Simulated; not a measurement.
# Cd5HgSe6: a closer look at a trial structure, part 3 of 4

Aim: for this structure of Cd5HgSe6, see whether it has a gap, which orbitals make up the states near it and how charge is shared, tighten the relaxation and compute its phonons.

DFT PBE, scalar-relativistic, plane waves, PAW. The steps go on from the part before.

## (5) A stricter relaxation, on the response runs' mesh and smearing

The input, input.yaml:

```yaml
crystal:
  lattice:
    - [4.39001864, 0.0, 0.0]
    - [-2.19500932, 3.8018676653, 0.0]
    - [0.0, 0.0, 21.4888028]
  atoms:
    - { symbol: Cd, position: [0.0, 0.0, 0.999456] }
    - { symbol: Cd, position: [0.3333333333, 0.6666666667, 0.833253] }
    - { symbol: Cd, position: [0.6666666667, 0.3333333333, 0.667058] }
    - { symbol: Cd, position: [0.0, 0.0, 0.500686] }
    - { symbol: Cd, position: [0.6666666667, 0.3333333333, 0.16554] }
    - { symbol: Hg, position: [0.3333333333, 0.6666666667, 0.333712] }
    - { symbol: Se, position: [0.3333333333, 0.6666666667, 0.958155] }
    - { symbol: Se, position: [0.6666666667, 0.3333333333, 0.791959] }
    - { symbol: Se, position: [0.0, 0.0, 0.625719] }
    - { symbol: Se, position: [0.3333333333, 0.6666666667, 0.459617] }
    - { symbol: Se, position: [0.6666666667, 0.3333333333, 0.290472] }
    - { symbol: Se, position: [0.0, 0.0, 0.124373] }
basis:
  ecutwfc: 420
kpoints:
  mp_grid: { grid: [12, 12, 2] }
hamiltonian:
  xc: pbe
scf:
  occupations: { method: gaussian, width: 0.01 }
output:
  forces: true
  stress: true
  eigenvalues: true
relax:
  adjacent_minimum: "off"
  f_tol: 0.001
  max_steps: 60
  cell: { stress_tol: 0.01 }
```

Command:

```bash
$ dft run input.yaml --threads 4 --pin off --max-ram 8192MiB --backend cpu --events-out ev --progress --plain --runs-dir out
```

What it wrote:

```text
Warning: RAYON_NUM_THREADS=4 ignored (pool sized by the plan → 4); use --threads N
[... 10 set-up lines as earlier in the session ...]
Crystal: 12 atoms, lattice volume = 358.654 Å³
Basis set: ecut = 420 eV, 7061 PW (Γ), exchange–correlation on 60×60×288 points (8 copies of the dense FFT grid, shifted against one another)
Bands: 130, of which v1, the nominal top of the filled ones, is band 108 counted from 1 (107 counted from 0)
[... 2 set-up lines as earlier in the session ...]
k-points: 38 of 288 (time reversal used)
[... 10 set-up lines as earlier in the session ...]
SCF iter   1: F=—  HF=-87906.925122 eV  |F-HF|=—  |Δ(HF+E_count)|=         —  Δρ=1.20e-3  dr2=1.26e-2  ethr=1.77e-3  ⟨swp⟩=6.0  Hψ=17362  notcnv=0  defer=15
preconditioner: auto → Resta (q_TF=auto, 2.507 Å⁻¹)  ε∞=4.1  [insulator: Δε(μ)=0.056 eV  Ē_g=11.509 eV  σ=0.010 eV  W_gap=1.00  n_scr=94 (ndim 8)  ℏωp=20.4 eV  f_vac=0.219  D(μ)=0.00/eV (n_scr^D=0)  ε∞_Penn≈4.1]
SCF iter   2: F=—  HF=-87906.926823 eV  |F-HF|=—  |Δ(HF+E_count)|=   1.70e-3  Δρ=5.68e-4  dr2=2.32e-3  ethr=5.85e-6  ⟨swp⟩=2.0  Hψ=8022  notcnv=0  defer=566
SCF iter   3: F=—  HF=-87906.927009 eV  |F-HF|=—  |Δ(HF+E_count)|=   1.86e-4  Δρ=2.04e-4  dr2=2.81e-4  ethr=1.07e-6  ⟨swp⟩=2.0  Hψ=7465  notcnv=0  defer=566
SCF iter   4: F=—  HF=-87906.927219 eV  |F-HF|=—  |Δ(HF+E_count)|=   2.10e-4  Δρ=1.05e-4  dr2=5.97e-5  ethr=1.30e-7  ⟨swp⟩=2.0  Hψ=7349  notcnv=0  defer=566
SCF iter   5: F=—  HF=-87906.927628 eV  |F-HF|=—  |Δ(HF+E_count)|=   4.09e-4  Δρ=2.85e-5  dr2=4.29e-6  ethr=2.76e-8  ⟨swp⟩=2.0  Hψ=7697  notcnv=0  defer=566
SCF iter   6: F=—  HF=-87906.927633 eV  |F-HF|=—  |Δ(HF+E_count)|=   5.60e-6  Δρ=1.30e-5  dr2=5.37e-7  ethr=1.99e-9  ⟨swp⟩=2.0  Hψ=7566  notcnv=0  defer=566
SCF iter   7: F=—  HF=-87906.927634 eV  |F-HF|=—  |Δ(HF+E_count)|=   8.16e-7  Δρ=4.47e-6  dr2=1.09e-7  ethr=4.63e-11  ⟨swp⟩=9.3  Hψ=23702  notcnv=0
SCF iter   8: F=-87906.927634 eV  HF=-87906.927634 eV  |F-HF|=6.11e-10  |Δ(HF+E_count)|=   1.20e-7  Δρ=1.32e-6  dr2=1.57e-8  ethr=4.63e-11  ⟨swp⟩=4.9  Hψ=18481  notcnv=0
SCF 1 converged in 8 iterations: F = -87906.927634 eV  dr2 = 1.57e-8
relax step   1: F+E_penalty+E_count = -87906.92763436 eV  Δ(F+E_penalty+E_count) = +0.000e0 eV  max|allowed force component| = 1.748e-3 eV/Å  Δτ_max = 0.0000 Å  P = +0.000 GPa  Ω = 358.654 Å³  (8 SCF iters, dr2 threshold 1.00e-7 eV, accepted)
Initial density: handed on by an earlier stage of this run
Initial wavefunctions: those handed on with the density
iter 1 solved again at ethr=2.22e-9 eV; its pass at ethr=3.10e-3 eV (dr2=4.80e-6 eV) is discarded
SCF iter   1: F=—  HF=-87906.927708 eV  |F-HF|=—  |Δ(HF+E_count)|=         —  Δρ=3.58e-5  dr2=5.04e-6  ethr=2.22e-9  ⟨swp⟩=2.0  Hψ=15164  notcnv=0
preconditioner: auto → Resta (q_TF=auto, 2.507 Å⁻¹)  ε∞=4.1  [insulator: Δε(μ)=0.086 eV  Ē_g=11.502 eV  σ=0.010 eV  W_gap=1.00  n_scr=94 (ndim 8)  ℏωp=20.4 eV  f_vac=0.218  D(μ)=0.00/eV (n_scr^D=0)  ε∞_Penn≈4.1]
SCF iter   2: F=—  HF=-87906.927634 eV  |F-HF|=—  |Δ(HF+E_count)|=   7.36e-5  Δρ=1.58e-5  dr2=6.04e-7  ethr=2.22e-9  ⟨swp⟩=2.0  Hψ=8056  notcnv=0
SCF iter   3: F=—  HF=-87906.927634 eV  |F-HF|=—  |Δ(HF+E_count)|=   1.34e-7  Δρ=3.84e-6  dr2=3.53e-8  ethr=2.80e-10  ⟨swp⟩=2.0  Hψ=8132  notcnv=0
SCF iter   4: F=—  HF=-87906.927634 eV  |F-HF|=—  |Δ(HF+E_count)|=   1.66e-8  Δρ=1.36e-6  dr2=7.74e-9  ethr=1.63e-11  ⟨swp⟩=2.0  Hψ=8132  notcnv=0
SCF iter   5: F=—  HF=-87906.927634 eV  |F-HF|=—  |Δ(HF+E_count)|=   3.43e-9  Δρ=3.93e-7  dr2=8.54e-10  ethr=3.58e-12  ⟨swp⟩=2.0  Hψ=8132  notcnv=0
SCF iter   6: F=-87906.927634 eV  HF=-87906.927634 eV  |F-HF|=1.16e-10  |Δ(HF+E_count)|=  1.16e-10  Δρ=1.48e-7  dr2=1.36e-10  ethr=1.00e-12  ⟨swp⟩=4.0  Hψ=16494  notcnv=0
SCF 2 converged in 6 iterations: F = -87906.927634 eV  dr2 = 1.36e-10
relax step   2: F+E_penalty+E_count = -87906.92763436 eV  Δ(F+E_penalty+E_count) = +3.638e-9 eV  max|allowed force component| = 1.436e-3 eV/Å  Δτ_max = 0.0007 Å  P = +0.000 GPa  Ω = 358.654 Å³  energy of the carried Pulay correction = -5.537e-8 eV  (6 SCF iters, dr2 threshold 1.91e-10 eV, accepted)
iter 1 solved again at ethr=5.69e-10 eV; its pass at ethr=3.10e-3 eV (dr2=1.23e-6 eV) is discarded
SCF iter   1: F=—  HF=-87906.927707 eV  |F-HF|=—  |Δ(HF+E_count)|=         —  Δρ=1.77e-5  dr2=1.29e-6  ethr=5.69e-10  ⟨swp⟩=2.0  Hψ=15163  notcnv=0
SCF iter   2: F=—  HF=-87906.927635 eV  |F-HF|=—  |Δ(HF+E_count)|=   7.22e-5  Δρ=7.88e-6  dr2=1.46e-7  ethr=5.69e-10  ⟨swp⟩=2.0  Hψ=8056  notcnv=0
SCF iter   3: F=—  HF=-87906.927635 eV  |F-HF|=—  |Δ(HF+E_count)|=   3.24e-8  Δρ=1.92e-6  dr2=7.97e-9  ethr=6.75e-11  ⟨swp⟩=2.0  Hψ=8132  notcnv=0
SCF iter   4: F=—  HF=-87906.927635 eV  |F-HF|=—  |Δ(HF+E_count)|=   3.90e-9  Δρ=6.70e-7  dr2=1.72e-9  ethr=3.69e-12  ⟨swp⟩=2.0  Hψ=8132  notcnv=0
SCF iter   5: F=—  HF=-87906.927635 eV  |F-HF|=—  |Δ(HF+E_count)|=  6.40e-10  Δρ=1.82e-7  dr2=1.83e-10  ethr=1.00e-12  ⟨swp⟩=2.0  Hψ=8132  notcnv=0
SCF iter   6: F=-87906.927635 eV  HF=-87906.927635 eV  |F-HF|=0.00e0  |Δ(HF+E_count)|=  4.37e-11  Δρ=6.81e-8  dr2=2.70e-11  ethr=1.00e-12  ⟨swp⟩=4.0  Hψ=16242  notcnv=0
SCF 3 converged in 6 iterations: F = -87906.927635 eV  dr2 = 2.70e-11
relax step   3: F+E_penalty+E_count = -87906.92763473 eV  Δ(F+E_penalty+E_count) = -3.764e-7 eV  max|allowed force component| = 2.403e-4 eV/Å  Δτ_max = 0.0004 Å  P = +0.000 GPa  Ω = 358.654 Å³  energy of the carried Pulay correction = -1.054e-7 eV  (6 SCF iters, dr2 threshold 1.29e-10 eV, accepted)
Initial wavefunctions: pseudopotential atomic-orbital guess (no wavefunctions were taken with the density)
iter 1 solved again at ethr=4.29e-8 eV; its pass at ethr=3.10e-3 eV (dr2=9.27e-5 eV) is discarded
SCF iter   1: F=—  HF=-87906.927299 eV  |F-HF|=—  |Δ(HF+E_count)|=         —  Δρ=1.06e-6  dr2=1.71e-9  ethr=4.29e-8  ⟨swp⟩=3.7  Hψ=30426  notcnv=0
eigensolver tolerance schedule: the retry pair's looser diagonalisation over-reported the residual by 54238.46 of it (diagonalisation noise at 3.02 of the residual, at the tolerance the schedule requests for it); recorded, not acted on — ethr = c·dr2/N_el stays at c = 1.0e-1
SCF iter   2: F=—  HF=-87906.927635 eV  |F-HF|=—  |Δ(HF+E_count)|=   3.36e-4  Δρ=4.92e-7  dr2=5.70e-10  ethr=1.00e-12  ⟨swp⟩=3.2  Hψ=13065  notcnv=0
SCF iter   3: F=—  HF=-87906.927635 eV  |F-HF|=—  |Δ(HF+E_count)|=  1.75e-10  Δρ=3.40e-7  dr2=1.93e-10  ethr=1.00e-12  ⟨swp⟩=1.0  Hψ=4940  notcnv=0
SCF iter   4: F=—  HF=-87906.927635 eV  |F-HF|=—  |Δ(HF+E_count)|=  1.46e-10  Δρ=1.85e-7  dr2=4.78e-11  ethr=1.00e-12  ⟨swp⟩=1.0  Hψ=4940  notcnv=0
SCF iter   5: F=-87906.927635 eV  HF=-87906.927635 eV  |F-HF|=2.91e-11  |Δ(HF+E_count)|=  5.82e-11  Δρ=1.11e-8  dr2=9.68e-13  ethr=1.00e-12  ⟨swp⟩=4.0  Hψ=20133  notcnv=0
SCF 4 converged in 5 iterations: F = -87906.927635 eV  dr2 = 9.68e-13
relax step   4: F+E_penalty+E_count = -87906.92763473 eV  Δ(F+E_penalty+E_count) = -1.455e-11 eV  max|allowed force component| = 2.409e-4 eV/Å  Δτ_max = 0.0000 Å  P = +0.000 GPa  Ω = 358.654 Å³  stress off target by 3.94e-4 GPa  SCF on the basis re-selected at this cell (its energy is not comparable with the rows above)  (5 SCF iters)
basis re-selected at this cell: Δ(F+E_penalty+E_count) = -1.455e-11 eV, ΔP = +0.000 GPa vs the last step (what re-selecting the basis moved, of the pressure what is left beyond the Pulay correction that the steps carried, after the strain that the cell walked since its last selection, with what the two solves' SCF thresholds leave and, on support functions, any second-order correction that the steps lacked; it is no measure of the basis error at this ecutwfc). This SCF's stress stands 3.94e-4 GPa from its target on what of the cell is left free (relax.cell.stress_tol is 1.00e-2 GPa) and its largest allowed force component is 2.41e-4 eV/Å (relax.f_tol is 1.00e-3 eV/Å): within both
SCF converged after 5 iterations
Free energy (F): -87906.927635 eV
Harris-Foulkes:  -87906.927635 eV  (|F-HF|=2.91e-11)
Internal energy: -87906.927635 eV  (E = F + TS)
E sigma→0 (E₀):  -87906.927635 eV
Fermi energy:    6.984910 eV
--- Per-component energies (eV) ---
  E_band       = -5475.371640
  E_kinetic    = 3834.058088
  E_local      = -38505.101183  (includes V_loc(G=0)·N_el)
  E_nonlocal   = -3332.930075
  E_hartree    = 18157.090941
  E_xc         = -1726.033546
  E_vxc        = -1954.904159  (∫ρ·V_xc dr)
  E_paw        = -41830.438221  (= ΣΔE_a)
  E_vpaw       = -1830.673373  (= ΣTr[D̂ρ^β])
  E_aug_tail   = -0.002769  (compensation charges beyond the density's cutoff)
  E_ewald      = -24503.570870
  E_smearing   = -0.000000  (= −TS)
  E_closure    = 0.000000  (closes the sum)
  Σ components = -87906.927635   (vs F -87906.927635, Δ=0.00e0)
--- Forces (eV/Å), atoms counted from 1 ---
  atom   1  Cd     0.00000000    -0.00000000    -0.00007932
  atom   2  Cd     0.00000000    -0.00000000    -0.00007449
  atom   3  Cd     0.00000000    -0.00000000    -0.00006465
  atom   4  Cd     0.00000000    -0.00000000    -0.00004991
  atom   5  Cd     0.00000000    -0.00000000    -0.00009275
  atom   6  Hg    -0.00000000    -0.00000000    -0.00024086
  atom   7  Se     0.00000000     0.00000000     0.00007920
  atom   8  Se    -0.00000000     0.00000000     0.00008496
  atom   9  Se     0.00000000     0.00000000     0.00006653
  atom  10  Se     0.00000000     0.00000000     0.00022870
  atom  11  Se     0.00000000     0.00000000     0.00005917
  atom  12  Se     0.00000000     0.00000000     0.00008366
  max |Σ_I F_I| component: 2.56e-7 eV/Å
--- Stress (GPa, compression-positive) ---
       -0.000139       0.000000      -0.000000
        0.000000      -0.000139       0.000000
       -0.000000       0.000000       0.000394
  P = ⅓ Tr σ = 0.0000 GPa (0.000 kbar)
--- Band table (eV; the first three rows and the last of 38) ---
  k-point 0: bands = ["-106.9890", "-94.7688", "-94.7674", "-94.7647", "-94.7614", "-94.7557", "-55.8390", "-55.8361", "-55.8361", "-55.8361", "-55.8356", "-55.8356", "-55.8333", "-55.8330", "-55.8330", "-55.8300", "-55.8296", "-55.8296", "-55.8240", "-55.8240", "-55.8239", "-55.4587", "-55.4587", "-55.4570", "-40.0132", "-40.0132", "-39.9934", "-39.9934", "-39.9889", "-39.8664", "-39.8585", "-39.8585", "-39.8401", "-39.8401", "-39.7917", "-39.7917", "-39.7910", "-39.7886", "-39.7886", "-39.7853", "-39.7853", "-39.7845", "-39.7829", "-39.7829", "-39.7822", "-39.7822", "-39.7822", "-39.7802", "-39.7802", "-39.7799", "-39.7798", "-39.7798", "-39.7774", "-39.7774", "-5.6086", "-5.4830", "-5.4509", "-5.3215", "-5.2871", "-5.2113", "-0.9832", "-0.9832", "-0.9670", "-0.9637", "-0.9637", "-0.9424", "-0.9424", "-0.9233", "-0.9233", "-0.9116", "-0.9116", "-0.9089", "-0.7873", "-0.6820", "-0.6820", "-0.6740", "-0.6740", "-0.6692", "-0.6692", "-0.6625", "-0.6625", "-0.6541", "-0.6541", "-0.6486", "-0.4878", "0.5613", "0.5613", "0.8154", "1.0775", "1.0775", "2.5889", "3.3130", "3.5560", "4.9877", "5.2591", "6.1061", "6.1061", "6.2371", "6.2371", "6.3121", "6.3121", "6.5704", "6.5704", "6.6627", "6.6627", "6.8438", "6.9413", "6.9413", "7.0277", "8.2529", "8.5491", "8.8815", "9.0606", "9.0664", "12.3874", "12.4398", "12.7050", "12.7050", "12.7179", "12.9881", "12.9881", "13.0228", "13.0228", "13.1211", "13.1938", "13.1938", "13.2100", "13.2280", "13.2280", "13.3811"]
  k-point 1: bands = ["-106.9890", "-94.7688", "-94.7674", "-94.7647", "-94.7614", "-94.7557", "-55.8390", "-55.8361", "-55.8361", "-55.8361", "-55.8356", "-55.8356", "-55.8333", "-55.8330", "-55.8330", "-55.8300", "-55.8296", "-55.8296", "-55.8240", "-55.8240", "-55.8239", "-55.4587", "-55.4587", "-55.4570", "-40.0132", "-40.0132", "-39.9934", "-39.9934", "-39.9889", "-39.8664", "-39.8585", "-39.8585", "-39.8401", "-39.8401", "-39.7917", "-39.7917", "-39.7910", "-39.7886", "-39.7886", "-39.7853", "-39.7853", "-39.7845", "-39.7829", "-39.7829", "-39.7822", "-39.7822", "-39.7822", "-39.7802", "-39.7802", "-39.7799", "-39.7798", "-39.7798", "-39.7774", "-39.7774", "-5.6067", "-5.5043", "-5.4026", "-5.3733", "-5.2544", "-5.2211", "-0.9830", "-0.9830", "-0.9698", "-0.9643", "-0.9643", "-0.9416", "-0.9416", "-0.9238", "-0.9238", "-0.9114", "-0.9114", "-0.8997", "-0.8009", "-0.6820", "-0.6820", "-0.6740", "-0.6740", "-0.6691", "-0.6691", "-0.6628", "-0.6628", "-0.6539", "-0.6539", "-0.6382", "-0.4907", "0.5612", "0.5612", "0.8129", "1.0775", "1.0775", "2.7124", "2.9524", "4.0949", "4.3607", "5.9179", "6.1238", "6.1238", "6.1779", "6.1808", "6.1808", "6.3983", "6.3983", "6.4864", "6.4864", "6.7045", "6.7045", "6.9358", "6.9358", "7.5895", "7.9073", "8.6487", "8.9351", "9.0229", "9.0696", "12.5264", "12.5729", "12.6016", "12.6607", "12.7750", "12.7750", "12.8161", "12.8161", "13.1734", "13.1734", "13.1847", "13.1847", "13.1989", "13.1989", "13.3723", "13.3723"]
  k-point 2: bands = ["-106.9890", "-94.7688", "-94.7674", "-94.7647", "-94.7614", "-94.7557", "-55.8390", "-55.8361", "-55.8361", "-55.8361", "-55.8356", "-55.8356", "-55.8333", "-55.8330", "-55.8330", "-55.8300", "-55.8297", "-55.8296", "-55.8240", "-55.8240", "-55.8239", "-55.4587", "-55.4587", "-55.4570", "-40.0132", "-40.0132", "-39.9934", "-39.9934", "-39.9889", "-39.8664", "-39.8585", "-39.8585", "-39.8401", "-39.8401", "-39.7917", "-39.7917", "-39.7910", "-39.7886", "-39.7886", "-39.7853", "-39.7853", "-39.7845", "-39.7829", "-39.7829", "-39.7822", "-39.7822", "-39.7822", "-39.7802", "-39.7802", "-39.7799", "-39.7798", "-39.7798", "-39.7774", "-39.7774", "-5.5882", "-5.4653", "-5.4343", "-5.3091", "-5.2755", "-5.2021", "-0.9763", "-0.9696", "-0.9633", "-0.9564", "-0.9484", "-0.9344", "-0.9341", "-0.9167", "-0.9145", "-0.9062", "-0.9021", "-0.8974", "-0.7801", "-0.6886", "-0.6837", "-0.6828", "-0.6753", "-0.6745", "-0.6680", "-0.6645", "-0.6619", "-0.6610", "-0.6522", "-0.6191", "-0.4730", "0.5700", "0.5758", "0.8255", "1.0727", "1.0779", "2.6239", "3.3219", "3.5637", "4.8941", "5.1419", "5.8271", "5.9148", "6.0373", "6.0800", "6.1131", "6.1264", "6.3096", "6.3497", "6.4475", "6.5573", "6.6483", "6.7977", "6.8792", "7.7279", "8.5420", "8.8100", "9.1781", "9.3599", "9.3712", "12.0708", "12.2687", "12.5371", "12.6736", "12.8046", "12.8144", "12.8939", "12.9853", "12.9868", "13.1608", "13.2151", "13.2493", "13.2724", "13.2874", "13.3877", "13.4028"]
  k-point 37: bands = ["-106.9890", "-94.7688", "-94.7674", "-94.7647", "-94.7614", "-94.7557", "-55.8390", "-55.8362", "-55.8362", "-55.8361", "-55.8357", "-55.8357", "-55.8333", "-55.8331", "-55.8331", "-55.8300", "-55.8298", "-55.8297", "-55.8241", "-55.8241", "-55.8239", "-55.4588", "-55.4588", "-55.4569", "-40.0133", "-40.0133", "-39.9935", "-39.9934", "-39.9889", "-39.8664", "-39.8585", "-39.8585", "-39.8401", "-39.8401", "-39.7917", "-39.7917", "-39.7909", "-39.7886", "-39.7886", "-39.7853", "-39.7853", "-39.7845", "-39.7829", "-39.7829", "-39.7822", "-39.7822", "-39.7821", "-39.7803", "-39.7802", "-39.7799", "-39.7798", "-39.7798", "-39.7774", "-39.7774", "-5.2133", "-5.1557", "-5.1308", "-5.1254", "-5.1230", "-5.1178", "-0.8626", "-0.8612", "-0.8608", "-0.8565", "-0.8432", "-0.8359", "-0.8323", "-0.8258", "-0.8247", "-0.7621", "-0.7073", "-0.7038", "-0.7028", "-0.7016", "-0.6980", "-0.6772", "-0.6671", "-0.6652", "-0.6632", "-0.6601", "-0.4279", "-0.3145", "-0.3107", "-0.3079", "-0.3053", "0.7292", "0.9593", "0.9884", "1.0568", "1.3918", "2.3321", "3.0279", "3.0295", "3.0346", "3.0459", "3.0614", "4.5136", "4.5422", "4.5424", "4.5548", "4.5910", "4.7150", "5.5039", "5.5091", "5.5101", "5.5434", "5.5617", "5.6134", "9.9903", "10.7735", "10.7757", "10.7780", "10.8096", "10.8473", "12.0895", "12.1811", "12.1880", "12.2082", "12.2379", "12.3060", "13.5400", "13.5836", "13.6015", "13.6107", "13.6438", "13.6597", "15.0191", "15.0278", "15.0292", "15.0576"]
--- Relaxed structure (3 steps of the walk, 3 accepted, 1 SCFs on fresh bases) ---
  F+E_penalty+E_count = -87906.92763473 eV   max|allowed force component| = 2.409e-4 eV/Å   (the final SCF, on the basis selected at the relaxed cell)
  cell:  # Å, volume = 358.6544 Å³
    - [4.390018180997674, -5.077349252024588e-33, 8.802457087164647e-22]
    - [-2.195009090498837, 3.8018672678195378, -4.401228543582324e-22]
    - [4.3087348828203025e-21, 0.0, 21.488838656832723]
  atoms:
    - { symbol: Cd, position: [6.028240548256103e-22, 1.4613272733570502e-33, 0.9994569606498506] }
    - { symbol: Cd, position: [0.33333333333333326, 0.6666666666666665, 0.8332503051870117] }
    - { symbol: Cd, position: [0.6666666666666666, 0.33333333333333326, 0.6670513928163362] }
    - { symbol: Cd, position: [-6.848414036060075e-21, 2.7931965696810245e-34, 0.5006750864873943] }
    - { symbol: Cd, position: [0.6666666666666666, 0.33333333333333326, 0.1655506979772119] }
    - { symbol: Hg, position: [0.33333333333333326, 0.6666666666666665, 0.33370825964509876] }
    - { symbol: Se, position: [0.33333333333333326, 0.6666666666666665, 0.9581565383651394] }
    - { symbol: Se, position: [0.6666666666666666, 0.33333333333333326, 0.7919572404721454] }
    - { symbol: Se, position: [-2.7775465608138404e-21, -1.6456641754367552e-33, 0.6257145737504706] }
    - { symbol: Se, position: [0.33333333333333326, 0.6666666666666665, 0.45960988859020335] }
    - { symbol: Se, position: [0.6666666666666666, 0.33333333333333326, 0.2904893266619843] }
    - { symbol: Se, position: [4.222810710073591e-21, -5.987431437779729e-34, 0.12437972939715279] }
```

Run time: 2.5 min. Hardware: 4 threads of Intel Xeon Platinum 8488C (Sapphire Rapids), shared host; peak memory 2 GiB.

The steps of the relaxation:

```csv
step,energy from step 1 (eV/cell),largest force component (eV/Å),pressure (GPa),volume (Å³)
1,0.0000,0.0017,0.00,358.65
2,0.0000,0.0014,0.00,358.65
3,0.0000,0.0002,0.00,358.65
4,0.0000,0.0002,0.00,358.65
```

Step 1 is the start. Step 4 repeats the geometry before it on a plane-wave basis chosen anew for that cell, so its energy need not be comparable with the rows above.

|  | before | after | change |
| --- | --- | --- | --- |
| a (Å) | 4.390 | 4.390 | 0.0 % |
| b (Å) | 4.390 | 4.390 | 0.0 % |
| c (Å) | 21.489 | 21.489 | 0.0 % |
| volume (Å³/atom) | 29.89 | 29.89 | 0.0 % |
| shortest distance (Å) | 2.684 | 2.684 | 0.0 % |
| space group (0.01 Å) | P3m1 | P3m1 | same |

Forces and stress were held to the start's 6 operations: a distortion of lower symmetry was not tested.

(Continued in part 4 of 4.)
